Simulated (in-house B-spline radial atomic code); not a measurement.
# Am⁷³⁺: excited configurations in jj coupling

How much energy does it take to promote electrons of Am⁷³⁺ to other shells? Each configuration is solved by itself and compared with the reference.

The numbers are computed with in-house B-spline radial atomic code version 1 (Dirac-Hartree-Fock, average of configuration, Fermi nucleus, basis-set limit), except any that are marked as measured or tabulated.

## Step 1: Starting point

```
element       : americium (Z = 95)
charge        : +73
electrons     : 22
configuration : 1s2 2s2 2p6 3s2 3p6 3d-4
Hamiltonian   : Dirac-Coulomb
nucleus       : Fermi, rms radius 5.905 fm
```

In configurations, a minus sign after the shell means j = l − 1/2 and a plus sign j = l + 1/2; the count of electrons follows.

Settings, as recorded:

```ini
Z = 95
electrons = 22.0
configuration = 1s2 2s2 2p6 3s2 3p6 3d-4
hamiltonian = dirac
method = hf
spin_polarised = False
nucleus = fermi
rms_radius = 5.9048
mass_number = 243
atomic_mass = 243.061379889
speed_of_light = 137.035999084
```

The reference is known from an earlier run: -24484.691594 hartree in all. Up to eight levels, counted from the top:

| orbital | occupation | energy (eV) | <r> (bohr) |
| --- | --- | --- | --- |
| 1s1/2 | 2 | -131771.0 | 0.01301 |
| 2s1/2 | 2 | -29696.5 | 0.05347 |
| 2p1/2 | 2 | -28900.5 | 0.04316 |
| 2p3/2 | 4 | -24320.5 | 0.05350 |
| 3s1/2 | 2 | -11327.9 | 0.1346 |
| 3p1/2 | 2 | -11016.7 | 0.1256 |
| 3p3/2 | 4 | -9799.17 | 0.1421 |
| 3d3/2 | 4 | -9390.97 | 0.1211 |

## Step 2: Run with 1s2 2s2 2p6 3s2 3p-1 3p+4 3d+4 7p-1

Settings, as recorded:

```ini
Z = 95
electrons = 22.0
configuration = 1s2 2s2 2p6 3s2 3p-1 3p+4 3d+4 7p-1
hamiltonian = dirac
method = hf
spin_polarised = False
nucleus = fermi
rms_radius = 5.9048
mass_number = 243
atomic_mass = 243.061379889
speed_of_light = 137.035999084
```

## Step 3: Configuration 1s2 2s2 2p6 3s2 3p-2 3p+3 3d+4 4s1

The settings differ from step 2 so:

```diff
@@ -2,3 +2,3 @@
 electrons = 22.0
-configuration = 1s2 2s2 2p6 3s2 3p-1 3p+4 3d+4 7p-1
+configuration = 1s2 2s2 2p6 3s2 3p-2 3p+3 3d+4 4s1
 hamiltonian = dirac
```

## Step 4: 1s2 2s2 2p6 3s2 3p-1 3p+4 3d-3 3d+1 5s1

The settings differ from step 3 so:

```diff
@@ -2,3 +2,3 @@
 electrons = 22.0
-configuration = 1s2 2s2 2p6 3s2 3p-2 3p+3 3d+4 4s1
+configuration = 1s2 2s2 2p6 3s2 3p-1 3p+4 3d-3 3d+1 5s1
 hamiltonian = dirac
```

## Step 5: 1s2 2s2 2p6 3s2 3p-1 3p+4 3d-4 7s1

The settings differ from step 4 so:

```diff
@@ -2,3 +2,3 @@
 electrons = 22.0
-configuration = 1s2 2s2 2p6 3s2 3p-1 3p+4 3d-3 3d+1 5s1
+configuration = 1s2 2s2 2p6 3s2 3p-1 3p+4 3d-4 7s1
 hamiltonian = dirac
```

## Step 6: Run with 1s2 2s2 2p6 3s2 3p6 3d-3 5f+1

The settings differ from step 5 so:

```diff
@@ -2,3 +2,3 @@
 electrons = 22.0
-configuration = 1s2 2s2 2p6 3s2 3p-1 3p+4 3d-4 7s1
+configuration = 1s2 2s2 2p6 3s2 3p6 3d-3 5f+1
 hamiltonian = dirac
```

## Step 7: 1s2 2s2 2p6 3s2 3p6 3d-2 3d+2

The settings differ from step 6 so:

```diff
@@ -2,3 +2,3 @@
 electrons = 22.0
-configuration = 1s2 2s2 2p6 3s2 3p6 3d-3 5f+1
+configuration = 1s2 2s2 2p6 3s2 3p6 3d-2 3d+2
 hamiltonian = dirac
```

## Step 8: Run with 1s2 2s2 2p6 3s2 3p6 3d-3 3d+1

The settings differ from step 7 so:

```diff
@@ -2,3 +2,3 @@
 electrons = 22.0
-configuration = 1s2 2s2 2p6 3s2 3p6 3d-2 3d+2
+configuration = 1s2 2s2 2p6 3s2 3p6 3d-3 3d+1
 hamiltonian = dirac
```

## Step 9: Configuration 1s2 2s2 2p6 3s2 3p6 3d+4

The settings differ from step 8 so:

```diff
@@ -2,3 +2,3 @@
 electrons = 22.0
-configuration = 1s2 2s2 2p6 3s2 3p6 3d-3 3d+1
+configuration = 1s2 2s2 2p6 3s2 3p6 3d+4
 hamiltonian = dirac
```

Q: How far above the reference does each configuration lie (order and size, in eV)?

**Answer**, as computed:

| net move | configuration | energy above the reference (eV) | with Breit, QED, recoil (eV) | largest <r> (bohr) |
| --- | --- | --- | --- | --- |
| 3d3/2 → 3d5/2 | 1s2 2s2 2p6 3s2 3p6 3d-3 3d+1 | 247.39 | 240.83 | 0.142 |
| 2×3d3/2 → 2×3d5/2 | 1s2 2s2 2p6 3s2 3p6 3d-2 3d+2 | 491.20 | 479.55 | 0.142 |
| 4×3d3/2 → 4×3d5/2 | 1s2 2s2 2p6 3s2 3p6 3d+4 | 968.04 | 950.60 | 0.142 |
| 4×3d3/2, 3p3/2 → 4×3d5/2, 4s | 1s2 2s2 2p6 3s2 3p-2 3p+3 3d+4 4s1 | 4959.83 | 4937.10 | 0.259 |
| 3d3/2 → 5f7/2 | 1s2 2s2 2p6 3s2 3p6 3d-3 5f+1 | 6340.60 | 6328.36 | 0.413 |
| 3d3/2, 3p1/2 → 3d5/2, 5s | 1s2 2s2 2p6 3s2 3p-1 3p+4 3d-3 3d+1 5s1 | 7685.92 | 7655.90 | 0.423 |
| 3p1/2 → 7s | 1s2 2s2 2p6 3s2 3p-1 3p+4 3d-4 7s1 | 9286.57 | 9259.58 | 0.873 |
| 4×3d3/2, 3p1/2 → 4×3d5/2, 7p1/2 | 1s2 2s2 2p6 3s2 3p-1 3p+4 3d+4 7p-1 | 10239.6 | 10195.9 | 0.871 |

What this shows: The energies run from 247.39 eV (3d3/2 → 3d5/2) to 10239.6 eV (4×3d3/2, 3p1/2 → 4×3d5/2, 7p1/2). 1 of them lies more than 2 % above the ionisation threshold that Koopmans' theorem gives (9390.97 eV), where such states can decay by emitting an electron. Two partly filled shells share a symmetry and can mix in the average, which may lower the energy, for: 4×3d3/2, 3p1/2 → 4×3d5/2, 7p1/2. These are averages over configurations, without correlation, not spectroscopic levels.

Timing: 9 timed runs behind this took 0.38 to 0.72 s of wall time each (median 0.5 s), on one thread (processor not recorded).
